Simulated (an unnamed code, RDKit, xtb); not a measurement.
**Isomers of C6H6O3, a sample narrowed down**

A sample of isomers of C6H6O3 is drawn. Aim: find which of them has the lowest free energy at 298.15 K, then its properties. The sample is small against all isomers, and the most stable one of this formula need not be in it.

The funnel: GFN2-xTB relaxations, single points with a density functional, relaxations at PBE-D3(BJ)/def2-SVP, harmonic vibrations (at GFN2-xTB), and a last energy at a higher level. All values are calculated.

## 1. Drawing up candidates

Isomers were taken from a list of plausible structures; this is a sample, not all of them. That gives 14 candidates.

```tsv
label	SMILES	spin
c101	CC(=O)C1=C(C=O)CO1	singlet
c128	O=CCOC1=CC(=O)C1	singlet
c177	O=CC1C(=O)CCC1=O	singlet
c184	C=CC1=CC(=O)OCO1	singlet
c244	O=CO[C@@H]1C=CCC1=O	singlet
c320	C#CCC(=O)OC(C)=O	singlet
c397	O=CC1=C[C@@H]1CC(=O)O	singlet
c400	C#C[C@@H]1C(=O)O[C@H]1CO	singlet
c435	Oc1ccc(O)c(O)c1	singlet
c595	O=COC1C=COC=C1	singlet
c761	C[C@@H]1OC(=O)C=CC1=O	singlet
c899	C#C[C@@H]1CO[C@H]1C(=O)O	singlet
c930	O=C1C=CCC(=O)OC1	singlet
c986	O=c1occcc1CO	singlet
```

Candidates are built by distance geometry, with a force field where one applies, in up to four conformers (letters a to d).

## 2. Cheap relaxation of all starts

All 29 starts are relaxed the same way. One of them, c101b (taken from a list of plausible isomers, embedded by distance geometry and MMFF94), in full:

start.xyz reads:

```xyz
15
c101b
C     -2.911072    -0.049183    -0.802274
C     -2.864725     0.189475     0.671956
C     -2.295910    -0.904395     1.547117
C     -1.175357    -1.581314     1.399266
C     -0.113847    -1.699386     0.386163
C     -1.419222    -2.283373     2.662536
O     -3.317761     1.245500     1.110964
O     -0.099018    -0.920527    -0.679505
O     -2.540450    -1.398790     2.712146
H     -2.074004     0.465428    -1.286805
H     -2.819411    -1.149595    -1.002035
H     -3.869371     0.215492    -1.171341
H      0.706362    -2.306678     0.587136
H     -1.689082    -3.330332     2.695107
H     -0.711615    -2.060456     3.491310
```

Started as:

```sh
$ xtb start.xyz --gfn 2 --opt
```

Log (excerpt; [...] marks lines left out):

```text
* xtb version 6.7.1
[...]
          :  # basis functions                  42          :
[...]
          :  # electrons                        48          :
[...]
          :  Hamiltonian                  GFN2-xTB          :
[...]
          :  net charge                          0          :
          :  unpaired electrons                  0          :
[...]
   *** convergence criteria satisfied after 12 iterations ***
[...]
   *** GEOMETRY OPTIMIZATION CONVERGED AFTER 23 ITERATIONS ***
[...]
   *** convergence criteria satisfied after 3 iterations ***
[...]
         ::                     SUMMARY                     ::
         :::::::::::::::::::::::::::::::::::::::::::::::::::::
         :: total energy             -28.016038371826 Eh    ::
         :: gradient norm              0.000780643028 Eh/a0 ::
         :: HOMO-LUMO gap              2.216811847658 eV    ::
         ::.................................................::
         :: SCC energy               -28.320683364480 Eh    ::
         :: -> isotropic ES            0.058752241152 Eh    ::
         :: -> anisotropic ES          0.002591705923 Eh    ::
         :: -> anisotropic XC          0.002892317461 Eh    ::
         :: -> dispersion             -0.010477521635 Eh    ::
         :: repulsion energy           0.304644992655 Eh    ::
         :: add. restraining           0.000000000000 Eh    ::
         :: total charge               0.000000000000 e     ::
         :::::::::::::::::::::::::::::::::::::::::::::::::::::
[...]
        24        2.0000           -0.4147034             -11.2847 (HOMO)
        25                         -0.3332371              -9.0678 (LUMO)
[...]
     #   Z          covCN         q      C6AA      α(0)
     1   6          3.756    -0.151    23.473     6.908
     2   6          2.811     0.236    23.061     7.868
     3   6          3.359     0.139    22.329     7.421
     4   6          3.047    -0.060    29.440     8.899
     5   6          2.758     0.203    23.675     7.968
     6   6          4.214     0.069    19.353     6.248
     7   8          0.858    -0.319    20.124     6.015
     8   8          0.857    -0.343    20.581     6.082
     9   8          1.809    -0.224    17.700     5.681
    10   1          0.925     0.102     1.764     2.077
    11   1          0.925     0.086     1.915     2.164
    12   1          0.925     0.081     1.973     2.197
    13   1          0.922     0.022     2.700     2.570
    14   1          0.925     0.079     1.988     2.205
[...]
molecular dipole:
                 x           y           z       tot (Debye)
 q only:        0.628      -0.795       0.254
   full:        0.808      -1.051       0.475       3.578
molecular quadrupole (traceless):
[...]
          | TOTAL ENERGY              -28.016038371826 Eh   |
          | GRADIENT NORM               0.000780643028 Eh/α |
          | HOMO-LUMO GAP               2.216811847658 eV   |
           -------------------------------------------------
[...]
```

## 3. The minima found

29 of the 29 relaxations converged; 1 ended on a minimum already found. 28 distinct structures remain, the lowest 22 here:

```tsv
label	start	SMILES after	spin	energy (kcal/mol)
c435a	drawn	Oc1ccc(O)c(O)c1	singlet	0.0
c986a	drawn	O=c1occcc1CO	singlet	6.1
c986b	drawn	O=c1occcc1CO	singlet	8.0
c761a	drawn	C[C@@H]1OC(=O)C=CC1=O	singlet	11.5
c177a	drawn	O=CC1C(=O)CCC1=O	singlet	14.2
c930a	drawn	O=C1C=CCC(=O)OC1	singlet	14.2
c184a	drawn	C=CC1=CC(=O)OCO1	singlet	15.6
c244a	drawn	O=CO[C@@H]1C=CCC1=O	singlet	15.7
c595a	drawn	O=COC1C=COC=C1	singlet	16.3
c177c	drawn	O=CC1C(=O)CCC1=O	singlet	16.5
c320a	drawn	C#CCC(=O)OC(C)=O	singlet	33.6
c320b	drawn	C#CCC(=O)OC(C)=O	singlet	34.3
c101b	drawn	CC(=O)C1=C(C=O)CO1	singlet	48.1
c128b	drawn	O=CCOC1=CC(=O)C1	singlet	48.1
c400a	drawn	C#C[C@@H]1C(=O)O[C@H]1CO	singlet	49.3
c101c	drawn	CC(=O)C1=C(C=O)CO1	singlet	49.5
c128a	drawn	O=CCOC1=CC(=O)C1	singlet	49.6
c101a	drawn	CC(=O)C1=C(C=O)CO1	singlet	49.9
c128c	drawn	O=CCOC1=CC(=O)C1	singlet	50.3
c400c	drawn	C#C[C@@H]1C(=O)O[C@H]1CO	singlet	50.7
c899a	drawn	C#C[C@@H]1CO[C@H]1C(=O)O	singlet	51.5
c400b	drawn	C#C[C@@H]1C(=O)O[C@H]1CO	singlet	51.7
```

## 4. Screening with a density functional

A choice of the minima (the low ones first, few conformers of a pattern, up to a cap) and the lowest that fell apart get a single point at r2SCAN-D4/def2-SVP on the tight-binding geometry, and one at HF/STO-3G for comparison. The lowest singlets are also tried as triplets at the same geometry (label ending in t). The first, c435a:

input.yaml reads:

```yaml
crystal:
  periodic: [false, false, false]
  atoms:
    - symbol: C
      position_ang: [-2.145573, 0.206849, -0.076531]
    - symbol: C
      position_ang: [-1.771198, 0.626522, 1.195001]
    - symbol: C
      position_ang: [-1.409639, -0.303273, 2.149137]
    - symbol: C
      position_ang: [-1.425892, -1.657897, 1.857624]
    - symbol: C
      position_ang: [-1.844796, -2.083684, 0.594232]
    - symbol: C
      position_ang: [-2.185667, -1.149499, -0.370567]
    - symbol: O
      position_ang: [-2.476639, 1.148780, -1.000494]
    - symbol: O
      position_ang: [-1.054722, -2.566197, 2.827844]
    - symbol: O
      position_ang: [-1.910966, -3.416032, 0.276844]
    - symbol: H
      position_ang: [-2.720225, 0.719380, -1.829192]
    - symbol: H
      position_ang: [-1.757990, 1.680793, 1.414911]
    - symbol: H
      position_ang: [-1.104637, 0.005218, 3.135645]
    - symbol: H
      position_ang: [-0.613221, -3.319795, 2.417006]
    - symbol: H
      position_ang: [-2.003259, -3.932982, 1.087957]
    - symbol: H
      position_ang: [-2.490495, -1.503593, -1.344550]
basis:
  gaussian: {orbitals: def2-SVP}
hamiltonian: {xc: r2scan, dispersion: d4}
scf: {lower_state_search: off}
```

Started as:

```sh
$ dft run input.yaml --threads 4 --pin off --max-ram 7830MiB --events-out events.jsonl --progress --plain --runs-dir runs
```

Log (excerpt; [...] marks lines left out):

```text
Warning: RAYON_NUM_THREADS=4 ignored (pool sized by the plan → 4); use --threads N
Functional definition: r2SCAN
  name "r2SCAN"
[...]
1725 factors; their error is unknown
[...]
mean field -12444.50876805 eV, -457.3272620347 hartree, gradient 7.1e-6 eV, S^2 0.000000; 0 other end points of the search recorded, 0 dependent functions left out
reference -12444.50877788 eV, -457.3272623962 hartree; 33, 33 occupied and 123, 123 virtual orbitals, 1725 factors
Total energy: -12444.61588392 eV, -457.3311984704 hartree
Checks for a lower state left out: stability, starts, cluster_reference, orbital_swaps, neighbouring_geometries, increment
```

Wall time 2.1 s (4 threads of Arm Neoverse V1, shared host); peak memory 0.21 GiB.

Relative energies in kcal/mol, each column from its lowest structure that stays in one piece:

```tsv
label	SMILES	spin	GFN2-xTB	HF/STO-3G	r2SCAN-D4/def2-SVP
c435a	Oc1ccc(O)c(O)c1	singlet	0.0	3.6	0.0
c761a	C[C@@H]1OC(=O)C=CC1=O	singlet	11.5	2.7	4.6
c986a	O=c1occcc1CO	singlet	6.1	11.0	6.3
c986b	O=c1occcc1CO	singlet	8.0	13.0	7.3
c177a	O=CC1C(=O)CCC1=O	singlet	14.2	0.8	8.7
c930a	O=C1C=CCC(=O)OC1	singlet	14.2	10.2	11.6
c177c	O=CC1C(=O)CCC1=O	singlet	16.5	0.0	12.1
c244a	O=CO[C@@H]1C=CCC1=O	singlet	15.7	8.7	14.7
c184a	C=CC1=CC(=O)OCO1	singlet	15.6	12.0	15.2
c595a	O=COC1C=COC=C1	singlet	16.3	17.5	22.9
c761at	C[C@@H]1OC(=O)C=CC1=O	triplet	–	–	63.3
c986at	O=c1occcc1CO	triplet	–	–	71.3
c435at	Oc1ccc(O)c(O)c1	triplet	–	–	88.4
```

## 5. Relaxing the best candidates

6 candidates are relaxed at PBE-D3(BJ)/def2-SVP (chosen among the lowest in one piece, one conformer a pattern). The first, c435a:

Edit input.yaml of step 4 so:

```diff
@@ -34,4 +34,10 @@
 basis:
-  gaussian: {orbitals: def2-SVP}
-hamiltonian: {xc: r2scan, dispersion: d4}
-scf: {lower_state_search: off}
+  gaussian:
+    orbitals: def2-SVP
+hamiltonian:
+  xc: pbe
+  dispersion: d3bj
+scf:
+  lower_state_search: off
+relax:
+  f_tol: 0.006
```

Started as:

```sh
$ dft run input.yaml --threads 4 --pin off --max-ram 7830MiB --events-out events.jsonl --progress --plain --runs-dir runs
```

Log (excerpt; [...] marks lines left out):

```text
Warning: RAYON_NUM_THREADS=4 ignored (pool sized by the plan → 4); use --threads N
[...]
Functional definition: PBE
  name "PBE"
[...]
1725 factors; their error is unknown
[...]
mean field -12437.01319595 eV, -457.0518048409 hartree, gradient 8.8e-6 eV, S^2 0.000000; 0 other end points of the search recorded, 0 dependent functions left out
[...]
reference -12437.01322896 eV, -457.0518060539 hartree; 33, 33 occupied and 123, 123 virtual orbitals, 1725 factors
relax step   1: F+E_penalty+E_count = -12437.41727689 eV  Δ(F+E_penalty+E_count) = +0.000e0 eV  max|allowed force component| = 7.805e-1 eV/Å  Δτ_max = 0.0000 Å  (21 SCF iters, accepted)
[...]
relax step   7: F+E_penalty+E_count = -12437.57424426 eV  Δ(F+E_penalty+E_count) = -9.150e-3 eV  max|allowed force component| = 1.905e-1 eV/Å  Δτ_max = 0.0758 Å  (21 SCF iters, accepted)
[...]
Atom 6 at    -2.505866     1.212418    -0.952172 Å, force     0.000087    -0.000178    -0.000004 eV/Å
Atom 7 at    -1.098828    -2.855797     2.558687 Å, force     0.000041     0.000125    -0.000141 eV/Å
Atom 8 at    -2.057972    -3.465510     0.147968 Å, force    -0.000341    -0.000304    -0.000177 eV/Å
Atom 9 at    -2.833400     0.809073    -1.776425 Å, force    -0.000015     0.000075     0.000005 eV/Å
Atom 10 at    -1.559053     1.629376     1.425945 Å, force    -0.000072    -0.000035    -0.000061 eV/Å
Atom 11 at    -0.898850    -0.162378     3.073820 Å, force    -0.000043    -0.000119     0.000025 eV/Å
Atom 12 at    -0.762035    -2.521796     3.408458 Å, force     0.000209    -0.000078     0.000130 eV/Å
Atom 13 at    -1.746229    -3.969384     0.928575 Å, force     0.000176     0.000083     0.000263 eV/Å
Atom 14 at    -2.687410    -1.458979    -1.421418 Å, force     0.000089     0.000093    -0.000014 eV/Å
Dipole moment:     0.104122    -0.135875     0.261733 e Å
Checks for a lower state left out: stability, starts, cluster_reference, orbital_swaps, neighbouring_geometries, increment
```

Run time: 36 s. Hardware: 4 threads of Arm Neoverse V1, shared host; peak memory 0.21 GiB.

Energy change by step (eV): 0.0000, -0.0949, -0.1142, -0.1270, -0.1077, -0.1478, -0.1570, -0.1642, -0.1922, -0.2052, -0.2130, -0.2389, -0.2267, -0.2536, -0.2612, -0.2592, -0.2667, -0.2714, -0.2760, -0.2782, -0.2784, -0.2785, -0.2785, -0.2785, -0.2785.

After the run. Bond lengths: C1–C2 1.406 Å, C2–C3 1.405 Å, C3–C4 1.398 Å, C4–C5 1.417 Å, C1–C6 1.410 Å, C5–C6 1.402 Å, C1–O7 1.366 Å, C4–O8 1.379 Å, C5–O9 1.358 Å, O7–H10 0.974 Å, C2–H11 1.098 Å, C3–H12 1.102 Å, O8–H13 0.973 Å, O9–H14 0.980 Å, C6–H15 1.101 Å. Some angles: C1–C2–C3 119.6°, C2–C1–C6 120.0°, C2–C1–O7 117.9°, C6–C1–O7 122.1°, C2–C3–C4 120.7°, C3–C4–C5 119.8°, C3–C4–O8 125.6°, C5–C4–O8 114.6°, C4–C5–C6 119.7°, C4–C5–O9 119.7°.

## 6. Ranking at PBE-D3(BJ)/def2-SVP

```tsv
label	spin	r2SCAN-D4/def2-SVP (kcal/mol)	PBE-D3(BJ)/def2-SVP, relaxed (kcal/mol)	time
c435a	singlet	0.0	0.0	36 s
c761a	singlet	4.6	7.7	45 s
c986a	singlet	6.3	9.2	15 s
c177a	singlet	8.7	10.7	12 s
c930a	singlet	11.6	14.0	23 s
c244a	singlet	14.7	16.6	22 s
```

c435a: Bond lengths: C1–C2 1.406 Å, C2–C3 1.405 Å, C3–C4 1.398 Å, C4–C5 1.417 Å, C1–C6 1.410 Å, C5–C6 1.402 Å, C1–O7 1.366 Å, C4–O8 1.379 Å, C5–O9 1.358 Å, O7–H10 0.974 Å, C2–H11 1.098 Å, C3–H12 1.102 Å, O8–H13 0.973 Å, O9–H14 0.980 Å, C6–H15 1.101 Å. Some angles: C1–C2–C3 119.6°, C2–C1–C6 120.0°, C2–C1–O7 117.9°, C6–C1–O7 122.1°, C2–C3–C4 120.7°, C3–C4–C5 119.8°, C3–C4–O8 125.6°, C5–C4–O8 114.6°, C4–C5–C6 119.7°, C4–C5–O9 119.7°.

c761a: Bond lengths: C1–C2 1.521 Å, C3–C4 1.488 Å, C4–C5 1.354 Å, C2–C6 1.535 Å, C5–C6 1.475 Å, C2–O7 1.445 Å, C3–O7 1.360 Å, C3–O8 1.215 Å, C6–O9 1.225 Å, C1–H10 1.106 Å, C1–H11 1.106 Å, C1–H12 1.108 Å, C2–H13 1.117 Å, C4–H14 1.101 Å, C5–H15 1.102 Å. Some angles: C1–C2–C6 112.3°, C1–C2–O7 108.1°, C6–C2–O7 115.9°, C3–C4–C5 123.0°, C4–C3–O7 117.7°, C4–C3–O8 122.4°, O7–C3–O8 119.9°, C4–C5–C6 120.3°, C2–C6–C5 116.6°, C2–C6–O9 120.6°.

c986a: Bond lengths: C2–C3 1.366 Å, C3–C4 1.432 Å, C1–C5 1.459 Å, C4–C5 1.376 Å, C5–C6 1.515 Å, C1–O7 1.221 Å, C1–O8 1.411 Å, C2–O8 1.345 Å, C6–O9 1.407 Å, C2–H10 1.100 Å, C3–H11 1.098 Å, C4–H12 1.102 Å, C6–H13 1.110 Å, C6–H14 1.122 Å, O9–H15 0.983 Å. Some angles: C2–C3–C4 118.0°, C3–C2–O8 122.7°, C3–C4–C5 120.9°, C1–C5–C4 119.9°, C1–C5–C6 115.3°, C4–C5–C6 124.9°, C5–C1–O7 126.5°, C5–C1–O8 116.2°, O7–C1–O8 117.3°, C5–C6–O9 113.1°.

c177a: Bond lengths: C1–C2 1.531 Å, C2–C3 1.548 Å, C3–C4 1.528 Å, C4–C5 1.538 Å, C2–C6 1.548 Å, C5–C6 1.528 Å, C1–O7 1.216 Å, C3–O8 1.209 Å, C6–O9 1.209 Å, C1–H10 1.127 Å, C2–H11 1.104 Å, C4–H12 1.107 Å, C4–H13 1.110 Å, C5–H14 1.110 Å, C5–H15 1.107 Å. Some angles: C1–C2–C3 108.9°, C1–C2–C6 108.9°, C3–C2–C6 101.4°, C2–C1–O7 124.7°, C2–C3–C4 107.4°, C2–C3–O8 125.4°, C4–C3–O8 127.2°, C3–C4–C5 106.3°, C4–C5–C6 106.3°, C2–C6–C5 107.4°.

## 7. Are they minima? Harmonic frequencies

The lowest few in one piece go on as finalists (c930a, c244a drop out). In this search the thermal terms come from GFN2-xTB at its own nearest minimum. The first, c435a:

start.xyz reads:

```xyz
15
c435a
C     -2.161415     0.207416    -0.092920
C     -1.658613     0.565784     1.170748
C     -1.293360    -0.439465     2.082394
C     -1.424617    -1.790353     1.746190
C     -1.930934    -2.152774     0.473544
C     -2.296337    -1.153041    -0.438530
O     -2.505866     1.212418    -0.952172
O     -1.098828    -2.855797     2.558687
O     -2.057972    -3.465510     0.147968
H     -2.833400     0.809073    -1.776425
H     -1.559053     1.629376     1.425945
H     -0.898850    -0.162378     3.073820
H     -0.762035    -2.521796     3.408458
H     -1.746229    -3.969384     0.928575
H     -2.687410    -1.458979    -1.421418
```

Started as:

```sh
$ xtb start.xyz --gfn 2 --ohess tight
```

Log (excerpt; [...] marks lines left out):

```text
* xtb version 6.7.1
[...]
          :  # basis functions                  42          :
[...]
          :  # electrons                        48          :
[...]
          :  Hamiltonian                  GFN2-xTB          :
[...]
          :  net charge                          0          :
          :  unpaired electrons                  0          :
[...]
   *** convergence criteria satisfied after 11 iterations ***
[...]
   *** GEOMETRY OPTIMIZATION CONVERGED AFTER 7 ITERATIONS ***
[...]
   *** convergence criteria satisfied after 3 iterations ***
[...]
         ::                     SUMMARY                     ::
         :::::::::::::::::::::::::::::::::::::::::::::::::::::
         :: total energy             -28.100942447277 Eh    ::
         :: gradient norm              0.000069946717 Eh/a0 ::
         :: HOMO-LUMO gap              3.950065344213 eV    ::
         ::.................................................::
         :: SCC energy               -28.439042254258 Eh    ::
         :: -> isotropic ES            0.059712434942 Eh    ::
         :: -> anisotropic ES          0.003297522361 Eh    ::
         :: -> anisotropic XC          0.001184063126 Eh    ::
         :: -> dispersion             -0.011385500849 Eh    ::
         :: repulsion energy           0.338099806981 Eh    ::
         :: add. restraining           0.000000000000 Eh    ::
         :: total charge              -0.000000000000 e     ::
         :::::::::::::::::::::::::::::::::::::::::::::::::::::
[...]
        24        2.0000           -0.3665310              -9.9738 (HOMO)
        25                         -0.2213688              -6.0238 (LUMO)
[...]
molecular dipole:
                 x           y           z       tot (Debye)
 q only:        0.127      -0.076       0.318
   full:        0.212      -0.140       0.530       1.494
molecular quadrupole (traceless):
[...]
          | TOTAL ENERGY              -28.100942447277 Eh   |
          | TOTAL ENTHALPY            -27.983158414385 Eh   |
          | TOTAL FREE ENERGY         -28.023918842236 Eh   |
          | GRADIENT NORM               0.000069997713 Eh/α |
[...]
```

## 8. Thermal terms of the finalists

As xtb prints them, at 298.15 K, with its own treatment of low modes:

```tsv
label	SMILES	spin	lowest mode (cm⁻¹)	zero-point (kcal/mol)	G − E (kcal/mol)
c435a	Oc1ccc(O)c(O)c1	singlet	141	68.3	48.3
c761a	C[C@@H]1OC(=O)C=CC1=O	singlet	55	68.2	47.4
c986a	O=c1occcc1CO	singlet	85	68.5	48.2
c177a	O=CC1C(=O)CCC1=O	singlet	44	67.8	46.5
```

## 9. The final energy

Single points at CCSD(T)/def2-SVP + MP2/def2-TZVPP - MP2/def2-SVP on the refined geometries decide the order.

c435a, CCSD(T)/def2-SVP:

input.yaml reads:

```yaml
crystal:
  periodic: [false, false, false]
  atoms:
    - symbol: C
      position_ang: [-2.161415, 0.207416, -0.092920]
    - symbol: C
      position_ang: [-1.658613, 0.565784, 1.170748]
    - symbol: C
      position_ang: [-1.293360, -0.439465, 2.082394]
    - symbol: C
      position_ang: [-1.424617, -1.790353, 1.746190]
    - symbol: C
      position_ang: [-1.930934, -2.152774, 0.473544]
    - symbol: C
      position_ang: [-2.296337, -1.153041, -0.438530]
    - symbol: O
      position_ang: [-2.505866, 1.212418, -0.952172]
    - symbol: O
      position_ang: [-1.098828, -2.855797, 2.558687]
    - symbol: O
      position_ang: [-2.057972, -3.465510, 0.147968]
    - symbol: H
      position_ang: [-2.833400, 0.809073, -1.776425]
    - symbol: H
      position_ang: [-1.559053, 1.629376, 1.425945]
    - symbol: H
      position_ang: [-0.898850, -0.162378, 3.073820]
    - symbol: H
      position_ang: [-0.762035, -2.521796, 3.408458]
    - symbol: H
      position_ang: [-1.746229, -3.969384, 0.928575]
    - symbol: H
      position_ang: [-2.687410, -1.458979, -1.421418]
basis:
  gaussian:
    orbitals: def2-SVP
correlation:
  method: ccsd_t
  frozen_orbitals: {H: 0, C: 1, O: 1}
```

Started as:

```sh
$ dft run input.yaml --threads 4 --pin off --max-ram 7830MiB --events-out events.jsonl --progress --plain --runs-dir runs
```

Log (excerpt; [...] marks lines left out):

```text
Warning: RAYON_NUM_THREADS=4 ignored (pool sized by the plan → 4); use --threads N
Functional definition: HF
  name "HF"
[...]
1577 factors; integrals over basis functions are off by at most 1.3e-3 eV
[...]
mean field -12379.22145437 eV, -454.9279975104 hartree, gradient 3.2e-6 eV, S^2 0.000000; 0 other end points of the search recorded, 0 dependent functions left out; unrestricted orbitals would lower it
9 core orbitals not correlated: weight in the atoms' cores, before any rotation towards them, 1.000 or more for the frozen orbitals, at most 0.000 for the correlated occupied ones
reference -12379.22145437 eV, -454.9279975104 hartree; 24, 24 occupied and 123, 123 virtual orbitals, 1577 factors
second order -36.24246242 eV of doubles, -0.00000000 eV of singles
cycle   1  -36.12411828 eV  change    1.2e-1 eV  update   1.4e-1
[...]
cycle   9  -37.27552946 eV  change   -1.8e-6 eV  update   5.5e-5
perturbative correction -1.40214386 eV, -0.0515278366 hartree
Total energy: -12417.89912769 eV, -456.3493757882 hartree
```

It took 63 s on 4 threads of Arm Neoverse V1, shared host; peak memory 1.7 GiB.

[end of part 1 of 2]
